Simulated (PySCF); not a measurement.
# Ne⁺, Ne²⁺: excitation energies in aug-cc-pVDZ-DK, part 4 of 4

Each state of neon is computed at each level; their differences give the excitation energy. How far do the methods differ?

PySCF 2.14.0; aug-cc-pVDZ-DK, scalar relativity by spin-free X2C-1e. The scripts are equivalent inputs of a driver's runs. The steps go on from the part before.

## Step 9: Ne²⁺ [He] 2s2 2p3 3s1: the ladder of methods

UHF:

input.py

```python
from pyscf import gto, scf, dft, mp, cc
import basis_set_exchange as bse
mol = gto.M(atom="Ne 0 0 0", charge=2, spin=4, symmetry="D2h",
            basis=gto.basis.parse(bse.get_basis("aug-cc-pVDZ-DK", elements=["Ne"], fmt="nwchem")),
            nucmod="G")
mf = scf.UHF(mol).sfx2c1e()
mf.irrep_nelec = {'Ag': (3, 2), 'B1u': (1, 0), 'B2u': (1, 0), 'B3u': (1, 0)}
mf.kernel()
```

The program printed:

```text
damping factor = 0
level_shift factor = 0
DIIS = <class 'pyscf.scf.diis.CDIIS'>
diis_start_cycle = 1
diis_space = 10
diis_damp = 0
SCF conv_tol = 1e-09
SCF conv_tol_grad = None
number electrons alpha = 6  beta = 2
cycle= 1 E= -125.090332904457  delta_E= -4.06e-10  |g|= 5.56e-06  |ddm|= 0.000128
converged SCF energy = -125.090332904457  <S^2> = 6.0018679  2S+1 = 5.0007471
```

CPU time 0.06 s on a shared host, the integrals not counted.

The occupied shells:

| shell | electrons | mean orbital energy (eV) | spread (eV) | rms radius (bohr) |
| --- | --- | --- | --- | --- |
| 1s α | 1 | -968.03 | 0 | 0.182 |
| 1s β | 1 | -961.68 | 0 | 0.182 |
| 2s α | 1 | -115.84 | 0 | 0.877 |
| 2s β | 1 | -95.262 | 0 | 0.877 |
| 2p α | 3 | -86.712 | 0 | 0.837 |
| 3s α | 1 | -24.443 | 0 | 2.77 |

⟨S²⟩ = 6.002, ⟨L²⟩ = 0.00.

Spin-orbit constants on these orbitals (cm⁻¹; bare nucleus, screened nucleus, mean field): 2p 891.1, 712.9, 633.7.

LDA:

input.py differs from the last one in:

```diff
@@ -5,3 +5,3 @@
             nucmod="G")
-mf = scf.UHF(mol).sfx2c1e()
+mf = dft.UKS(mol, xc="LDA,VWN").sfx2c1e()
 mf.irrep_nelec = {'Ag': (3, 2), 'B1u': (1, 0), 'B2u': (1, 0), 'B3u': (1, 0)}
```

The program printed:

```text
damping factor = 0
level_shift factor = 0
DIIS = <class 'pyscf.scf.diis.CDIIS'>
diis_start_cycle = 1
diis_space = 10
diis_damp = 0
SCF conv_tol = 1e-09
SCF conv_tol_grad = None
number electrons alpha = 6  beta = 2
XC functionals = LDA,VWN
    P. A. M. Dirac.,  Math. Proc. Cambridge Philos. Soc. 26, 376 (1930)
    F. Bloch.,  Z. Phys. 57, 545 (1929)
    S. H. Vosko, L. Wilk, and M. Nusair.,  Can. J. Phys. 58, 1200 (1980)
cycle= 1 E= -124.553000491046  delta_E= -0.00355  |g|= 0.0179  |ddm|= 0.245
cycle= 2 E= -124.553074034805  delta_E= -7.35e-05  |g|= 0.00566  |ddm|= 0.056
cycle= 3 E= -124.553082639076  delta_E= -8.6e-06  |g|= 5.61e-05  |ddm|= 0.0134
cycle= 4 E= -124.553082639891  delta_E= -8.15e-10  |g|= 5.69e-07  |ddm|= 0.000151
converged SCF energy = -124.553082639891  <S^2> = 6.0004738  2S+1 = 5.0001895
```

It used 0.12 s of CPU time after the integrals (shared host).

PBE:

input.py differs from the last one in:

```diff
@@ -5,3 +5,3 @@
             nucmod="G")
-mf = dft.UKS(mol, xc="LDA,VWN").sfx2c1e()
+mf = dft.UKS(mol, xc="PBE").sfx2c1e()
 mf.irrep_nelec = {'Ag': (3, 2), 'B1u': (1, 0), 'B2u': (1, 0), 'B3u': (1, 0)}
```

The program printed:

```text
damping factor = 0
level_shift factor = 0
DIIS = <class 'pyscf.scf.diis.CDIIS'>
diis_start_cycle = 1
diis_space = 10
diis_damp = 0
SCF conv_tol = 1e-09
SCF conv_tol_grad = None
number electrons alpha = 6  beta = 2
XC functionals = PBE
    J. P. Perdew, K. Burke, and M. Ernzerhof.,  Phys. Rev. Lett. 77, 3865 (1996)
    J. P. Perdew, K. Burke, and M. Ernzerhof.,  Phys. Rev. Lett. 78, 1396 (1997)
    J. P. Perdew, K. Burke, and M. Ernzerhof.,  Phys. Rev. Lett. 77, 3865 (1996)
    J. P. Perdew, K. Burke, and M. Ernzerhof.,  Phys. Rev. Lett. 78, 1396 (1997)
cycle= 1 E= -125.215271092451  delta_E= -0.00227  |g|= 0.01  |ddm|= 0.199
cycle= 2 E= -125.215294937476  delta_E= -2.38e-05  |g|= 0.00299  |ddm|= 0.034
cycle= 3 E= -125.215297339802  delta_E= -2.4e-06  |g|= 7.18e-05  |ddm|= 0.00699
cycle= 4 E= -125.215297341204  delta_E= -1.4e-09  |g|= 3.21e-07  |ddm|= 0.000215
cycle= 5 E= -125.215297341204  delta_E=    0  |g|= 3.99e-09  |ddm|= 8.02e-07
converged SCF energy = -125.215297341204  <S^2> = 6.0004584  2S+1 = 5.0001834
```

CPU time 0.25 s on a shared host, the integrals not counted.

PBE0:

input.py differs from the last one in:

```diff
@@ -5,3 +5,3 @@
             nucmod="G")
-mf = dft.UKS(mol, xc="PBE").sfx2c1e()
+mf = dft.UKS(mol, xc="PBE0").sfx2c1e()
 mf.irrep_nelec = {'Ag': (3, 2), 'B1u': (1, 0), 'B2u': (1, 0), 'B3u': (1, 0)}
```

The program printed:

```text
damping factor = 0
level_shift factor = 0
DIIS = <class 'pyscf.scf.diis.CDIIS'>
diis_start_cycle = 1
diis_space = 10
diis_damp = 0
SCF conv_tol = 1e-09
SCF conv_tol_grad = None
number electrons alpha = 6  beta = 2
XC functionals = PBE0
    C. Adamo and V. Barone.,  J. Chem. Phys. 110, 6158 (1999)
    M. Ernzerhof and G. E. Scuseria.,  J. Chem. Phys. 110, 5029 (1999)
cycle= 1 E= -125.235671782867  delta_E= -0.00127  |g|= 0.00592  |ddm|= 0.145
cycle= 2 E= -125.235682081279  delta_E= -1.03e-05  |g|= 0.000934  |ddm|= 0.0199
cycle= 3 E= -125.235682328274  delta_E= -2.47e-07  |g|= 0.000148  |ddm|= 0.00195
cycle= 4 E= -125.235682334199  delta_E= -5.92e-09  |g|= 1.18e-06  |ddm|= 0.000445
cycle= 5 E= -125.2356823342  delta_E= -3.84e-13  |g|= 1.1e-08  |ddm|= 3.16e-06
converged SCF energy = -125.2356823342  <S^2> = 6.0006823  2S+1 = 5.0002729
```

It used 0.25 s of CPU time after the integrals (shared host).

r2SCAN:

input.py differs from the last one in:

```diff
@@ -5,3 +5,3 @@
             nucmod="G")
-mf = dft.UKS(mol, xc="PBE0").sfx2c1e()
+mf = dft.UKS(mol, xc="R2SCAN").sfx2c1e()
 mf.irrep_nelec = {'Ag': (3, 2), 'B1u': (1, 0), 'B2u': (1, 0), 'B3u': (1, 0)}
```

The program printed:

```text
damping factor = 0
level_shift factor = 0
DIIS = <class 'pyscf.scf.diis.CDIIS'>
diis_start_cycle = 1
diis_space = 10
diis_damp = 0
SCF conv_tol = 1e-09
SCF conv_tol_grad = None
number electrons alpha = 6  beta = 2
XC functionals = R2SCAN
    J. W. Furness, A. D. Kaplan, J. Ning, J. P. Perdew, and J. Sun.,  J. Phys. Chem. Lett. 11, 8208-8215 (2020)
    J. W. Furness, A. D. Kaplan, J. Ning, J. P. Perdew, and J. Sun.,  J. Phys. Chem. Lett. 11, 9248-9248 (2020)
    J. W. Furness, A. D. Kaplan, J. Ning, J. P. Perdew, and J. Sun.,  J. Phys. Chem. Lett. 11, 8208-8215 (2020)
    J. W. Furness, A. D. Kaplan, J. Ning, J. P. Perdew, and J. Sun.,  J. Phys. Chem. Lett. 11, 9248-9248 (2020)
cycle= 1 E= -125.284464731112  delta_E= -0.000722  |g|= 0.00505  |ddm|= 0.0992
cycle= 2 E= -125.284471449959  delta_E= -6.72e-06  |g|= 0.00122  |ddm|= 0.0174
cycle= 3 E= -125.284471855908  delta_E= -4.06e-07  |g|= 6.25e-05  |ddm|= 0.00259
cycle= 4 E= -125.284471857336  delta_E= -1.43e-09  |g|= 9.09e-07  |ddm|= 0.000225
cycle= 5 E= -125.284471857337  delta_E= -2.13e-13  |g|= 7.01e-08  |ddm|= 3.19e-06
converged SCF energy = -125.284471857337  <S^2> = 6.0012406  2S+1 = 5.0004962
```

It used 0.49 s of CPU time after the integrals (shared host).

BLYP:

input.py differs from the last one in:

```diff
@@ -5,3 +5,3 @@
             nucmod="G")
-mf = dft.UKS(mol, xc="R2SCAN").sfx2c1e()
+mf = dft.UKS(mol, xc="BLYP").sfx2c1e()
 mf.irrep_nelec = {'Ag': (3, 2), 'B1u': (1, 0), 'B2u': (1, 0), 'B3u': (1, 0)}
```

The program printed:

```text
damping factor = 0
level_shift factor = 0
DIIS = <class 'pyscf.scf.diis.CDIIS'>
diis_start_cycle = 1
diis_space = 10
diis_damp = 0
SCF conv_tol = 1e-09
SCF conv_tol_grad = None
number electrons alpha = 6  beta = 2
XC functionals = BLYP
    A. D. Becke.,  Phys. Rev. A 38, 3098 (1988)
    C. Lee, W. Yang, and R. G. Parr.,  Phys. Rev. B 37, 785 (1988)
    B. Miehlich, A. Savin, H. Stoll, and H. Preuss.,  Chem. Phys. Lett. 157, 200 (1989)
cycle= 1 E= -125.310198417821  delta_E= -0.00208  |g|= 0.0098  |ddm|= 0.188
cycle= 2 E= -125.31022050546  delta_E= -2.21e-05  |g|= 0.00306  |ddm|= 0.0321
cycle= 3 E= -125.310222996432  delta_E= -2.49e-06  |g|= 4.27e-05  |ddm|= 0.00713
cycle= 4 E= -125.310222996919  delta_E= -4.88e-10  |g|= 3.01e-07  |ddm|= 0.000124
converged SCF energy = -125.310222996919  <S^2> = 6.0006083  2S+1 = 5.0002433
```

It used 0.21 s of CPU time after the integrals (shared host).

M06-2X:

input.py differs from the last one in:

```diff
@@ -5,3 +5,3 @@
             nucmod="G")
-mf = dft.UKS(mol, xc="BLYP").sfx2c1e()
+mf = dft.UKS(mol, xc="M062X").sfx2c1e()
 mf.irrep_nelec = {'Ag': (3, 2), 'B1u': (1, 0), 'B2u': (1, 0), 'B3u': (1, 0)}
```

The program printed:

```text
damping factor = 0
level_shift factor = 0
DIIS = <class 'pyscf.scf.diis.CDIIS'>
diis_start_cycle = 1
diis_space = 10
diis_damp = 0
SCF conv_tol = 1e-09
SCF conv_tol_grad = None
number electrons alpha = 6  beta = 2
XC functionals = M062X
    Y. Zhao and D. G. Truhlar.,  Theor. Chem. Acc. 120, 215 (2008)
    Y. Zhao and D. G. Truhlar.,  Theor. Chem. Acc. 120, 215 (2008)
cycle= 1 E= -125.303478035734  delta_E= -0.000894  |g|= 0.00766  |ddm|= 0.148
cycle= 2 E= -125.303285540346  delta_E= 0.000192  |g|= 0.0254  |ddm|= 0.0359
cycle= 3 E= -125.30343839329  delta_E= -0.000153  |g|= 0.0127  |ddm|= 0.0198
cycle= 4 E= -125.30349234602  delta_E= -5.4e-05  |g|= 0.00186  |ddm|= 0.0185
cycle= 5 E= -125.303492471996  delta_E= -1.26e-07  |g|= 0.00163  |ddm|= 0.000958
cycle= 6 E= -125.303468349847  delta_E= 2.41e-05  |g|= 0.00938  |ddm|= 0.00978
cycle= 7 E= -125.3034671684  delta_E= 1.18e-06  |g|= 0.00944  |ddm|= 0.000333
cycle= 8 E= -125.303439038361  delta_E= 2.81e-05  |g|= 0.0125  |ddm|= 0.00681
cycle= 9 E= -125.303461497615  delta_E= -2.25e-05  |g|= 0.00999  |ddm|= 0.00527
cycle= 10 E= -125.303469073531  delta_E= -7.58e-06  |g|= 0.00966  |ddm|= 0.00208
[... 96 lines left out ...]
cycle= 42 E= -125.303492541302  delta_E= 1.01e-08  |g|= 0.000237  |ddm|= 0.000158
cycle= 43 E= -125.303492533132  delta_E= 8.17e-09  |g|= 0.000302  |ddm|= 7.58e-05
cycle= 44 E= -125.303492523804  delta_E= 9.33e-09  |g|= 0.00036  |ddm|= 7.29e-05
cycle= 45 E= -125.303492505034  delta_E= 1.88e-08  |g|= 0.000457  |ddm|= 0.000122
cycle= 46 E= -125.303492480012  delta_E= 2.5e-08  |g|= 0.000568  |ddm|= 0.000132
cycle= 47 E= -125.303492440599  delta_E= 3.94e-08  |g|= 0.000726  |ddm|= 0.000168
cycle= 48 E= -125.303492356714  delta_E= 8.39e-08  |g|= 0.000995  |ddm|= 0.000273
cycle= 49 E= -125.303492326168  delta_E= 3.05e-08  |g|= 0.00107  |ddm|= 7.76e-05
cycle= 50 E= -125.303492264041  delta_E= 6.21e-08  |g|= 0.00122  |ddm|= 0.000151
cycle= 51 E= -125.30349220491  delta_E= 5.91e-08  |g|= 0.00134  |ddm|= 0.000127
[... the stored log ends here ...]
```

CPU time 14 s on a shared host, the integrals not counted.

This run did not converge, so its energy enters no difference.

PW91:

input.py differs from the last one in:

```diff
@@ -5,3 +5,3 @@
             nucmod="G")
-mf = dft.UKS(mol, xc="M062X").sfx2c1e()
+mf = dft.UKS(mol, xc="PW91,PW91").sfx2c1e()
 mf.irrep_nelec = {'Ag': (3, 2), 'B1u': (1, 0), 'B2u': (1, 0), 'B3u': (1, 0)}
```

The program printed:

```text
damping factor = 0
level_shift factor = 0
DIIS = <class 'pyscf.scf.diis.CDIIS'>
diis_start_cycle = 1
diis_space = 10
diis_damp = 0
SCF conv_tol = 1e-09
SCF conv_tol_grad = None
number electrons alpha = 6  beta = 2
XC functionals = PW91,PW91
    J. P. Perdew. In P. Ziesche and H. Eschrig, editors, Proceedings of the 75. WE-Heraeus-Seminar and 21st Annual International Symposium on Electronic Structure of Solids, 11. Berlin, 1991. Akademie Verlag.
    J. P. Perdew, J. A. Chevary, S. H. Vosko, K. A. Jackson, M. R. Pederson, D. J. Singh, and C. Fiolhais.,  Phys. Rev. B 46, 6671 (1992)
    J. P. Perdew, J. A. Chevary, S. H. Vosko, K. A. Jackson, M. R. Pederson, D. J. Singh, and C. Fiolhais.,  Phys. Rev. B 48, 4978 (1993)
    J. P. Perdew. In P. Ziesche and H. Eschrig, editors, Proceedings of the 75. WE-Heraeus-Seminar and 21st Annual International Symposium on Electronic Structure of Solids, 11. Berlin, 1991. Akademie Verlag.
    J. P. Perdew, J. A. Chevary, S. H. Vosko, K. A. Jackson, M. R. Pederson, D. J. Singh, and C. Fiolhais.,  Phys. Rev. B 46, 6671 (1992)
    J. P. Perdew, J. A. Chevary, S. H. Vosko, K. A. Jackson, M. R. Pederson, D. J. Singh, and C. Fiolhais.,  Phys. Rev. B 48, 4978 (1993)
cycle= 1 E= -125.282435291416  delta_E= -0.00219  |g|= 0.00847  |ddm|= 0.198
cycle= 2 E= -125.28245235226  delta_E= -1.71e-05  |g|= 0.0025  |ddm|= 0.0296
cycle= 3 E= -125.282454030888  delta_E= -1.68e-06  |g|= 7.09e-05  |ddm|= 0.00588
cycle= 4 E= -125.282454032265  delta_E= -1.38e-09  |g|= 3.44e-07  |ddm|= 0.000217
cycle= 5 E= -125.282454032265  delta_E= -7.11e-14  |g|= 1.66e-09  |ddm|= 7.22e-07
converged SCF energy = -125.282454032265  <S^2> = 6.0004487  2S+1 = 5.0001795
```

CPU time 0.27 s on a shared host, the integrals not counted.

CAM-B3LYP:

input.py differs from the last one in:

```diff
@@ -5,3 +5,3 @@
             nucmod="G")
-mf = dft.UKS(mol, xc="PW91,PW91").sfx2c1e()
+mf = dft.UKS(mol, xc="CAMB3LYP").sfx2c1e()
 mf.irrep_nelec = {'Ag': (3, 2), 'B1u': (1, 0), 'B2u': (1, 0), 'B3u': (1, 0)}
```

The program printed:

```text
damping factor = 0
level_shift factor = 0
DIIS = <class 'pyscf.scf.diis.CDIIS'>
diis_start_cycle = 1
diis_space = 10
diis_damp = 0
SCF conv_tol = 1e-09
SCF conv_tol_grad = None
number electrons alpha = 6  beta = 2
XC functionals = CAMB3LYP
    T. Yanai, D. P. Tew, and N. C. Handy.,  Chem. Phys. Lett. 393, 51 (2004)
cycle= 1 E= -125.29415861593  delta_E= -0.00153  |g|= 0.00673  |ddm|= 0.151
cycle= 2 E= -125.294174490253  delta_E= -1.59e-05  |g|= 0.00109  |ddm|= 0.0264
cycle= 3 E= -125.294174834396  delta_E= -3.44e-07  |g|= 0.000144  |ddm|= 0.00191
cycle= 4 E= -125.294174841564  delta_E= -7.17e-09  |g|= 3.3e-06  |ddm|= 0.0006
cycle= 5 E= -125.294174841568  delta_E= -3.88e-12  |g|= 3.37e-08  |ddm|= 1.33e-05
converged SCF energy = -125.294174841568  <S^2> = 6.0007822  2S+1 = 5.0003129
```

CPU time 0.35 s on a shared host, the integrals not counted.

## Step 10: Ne²⁺ [He] 2s2 2p3 3s1, continued

MP2 (valence):

Edit input.py of step 9 so:

```diff
@@ -5,4 +5,5 @@
             nucmod="G")
-mf = dft.UKS(mol, xc="CAMB3LYP").sfx2c1e()
+mf = scf.UHF(mol).sfx2c1e()
 mf.irrep_nelec = {'Ag': (3, 2), 'B1u': (1, 0), 'B2u': (1, 0), 'B3u': (1, 0)}
 mf.kernel()
+mp.UMP2(mf, frozen=1).kernel()
```

The driver printed no log here.

With 6 electrons correlated, the MP2 correlation energy is -0.08027 hartree (-0.02141 same spin, -0.05886 opposite spin); the SCS form gives -0.07777. Largest pairs of shells: 2s-2p -0.0474, 2p-2p -0.0151, 2s-3s -0.0066, 2s-2s -0.0065, 2p-3s -0.0046.

## Step 11: The energy differences

Excitation energy: Ne⁺ [He] 2s2 2p5 (2P) → Ne⁺ [He] 2s1 2p5 3s1 (4P).

| method | value (eV) |
| --- | --- |
| UHF | 53.049 |
| LDA | 50.601 |
| PBE | 50.672 |
| PBE0 | 51.563 |
| r2SCAN | 51.960 |
| BLYP | 50.646 |
| M06-2X | 51.886 |
| PW91 | 50.720 |
| CAM-B3LYP | 51.500 |
| MP2 (valence) | 52.602 |
| SCS-MP2 (valence) | 52.415 |

Excitation energy: Ne²⁺ [He] 2s2 2p4 (3P) → Ne²⁺ [He] 2s1 2p5 (3P).

| method | value (eV) |
| --- | --- |
| UHF | 26.861 |
| LDA | 22.937 |
| PBE | 23.267 |
| PBE0 | 24.199 |
| r2SCAN | 24.273 |
| BLYP | 23.171 |
| M06-2X | 24.370 |
| PW91 | 23.240 |
| CAM-B3LYP | 23.965 |
| MP2 (valence) | 25.959 |
| SCS-MP2 (valence) | 25.860 |

Excitation energy: Ne²⁺ [He] 2s2 2p4 (3P) → Ne²⁺ [He] 2s1 2p5, s spin flipped.

| method | value (eV) |
| --- | --- |
| UHF | 33.040 |
| LDA | 25.469 |
| PBE | 26.133 |
| PBE0 | 27.822 |
| r2SCAN | 28.386 |
| BLYP | 25.911 |
| M06-2X | 28.211 |
| PW91 | 26.071 |
| CAM-B3LYP | 27.261 |
| MP2 (valence) | 30.970 |
| SCS-MP2 (valence) | 30.684 |

The upper determinant mixes two multiplicities, so it lies between the two terms.

## Step 12: The energy differences, continued

Excitation energy: Ne²⁺ [He] 2s2 2p4 (3P) → Ne²⁺ [He] 2s2 2p3 3s1 (5S).

| method | value (eV) |
| --- | --- |
| UHF | 37.266 |
| LDA | 38.541 |
| PBE | 38.772 |
| PBE0 | 38.705 |
| r2SCAN | 38.829 |
| BLYP | 38.994 |
| PW91 | 38.893 |
| CAM-B3LYP | 38.902 |
| MP2 (valence) | 37.739 |
| SCS-MP2 (valence) | 37.792 |

A first-order spin-orbit estimate (lowest level to lowest level, LS coupling) adds 0.036 eV.

The differences also use runs on Ne⁺ [He] 2s2 2p5 (2P), Ne²⁺ [He] 2s2 2p4 (3P), which are not shown here.

## Step 13: Outcome

The summary covers parts 1 to 4.

| quantity | value |
| --- | --- |
| excitation energy, Ne⁺ → [He] 2s1 2p5 3s1 | UHF 53.049, MP2 (valence) 52.602 eV |
| excitation energy, Ne²⁺ → [He] 2s1 2p5 | UHF 26.861, MP2 (valence) 25.959 eV |
| excitation energy, Ne²⁺ → [He] 2s1 2p5, s spin flipped | UHF 33.040, MP2 (valence) 30.970 eV |
| excitation energy, Ne²⁺ → [He] 2s2 2p3 3s1 | UHF 37.266, MP2 (valence) 37.739 eV |

What this shows: For the first difference the methods span 2.449 eV, from LDA (50.601) to UHF (53.049). No reference value is at hand in this session. All values hold for this basis alone; no basis-set limit was taken.
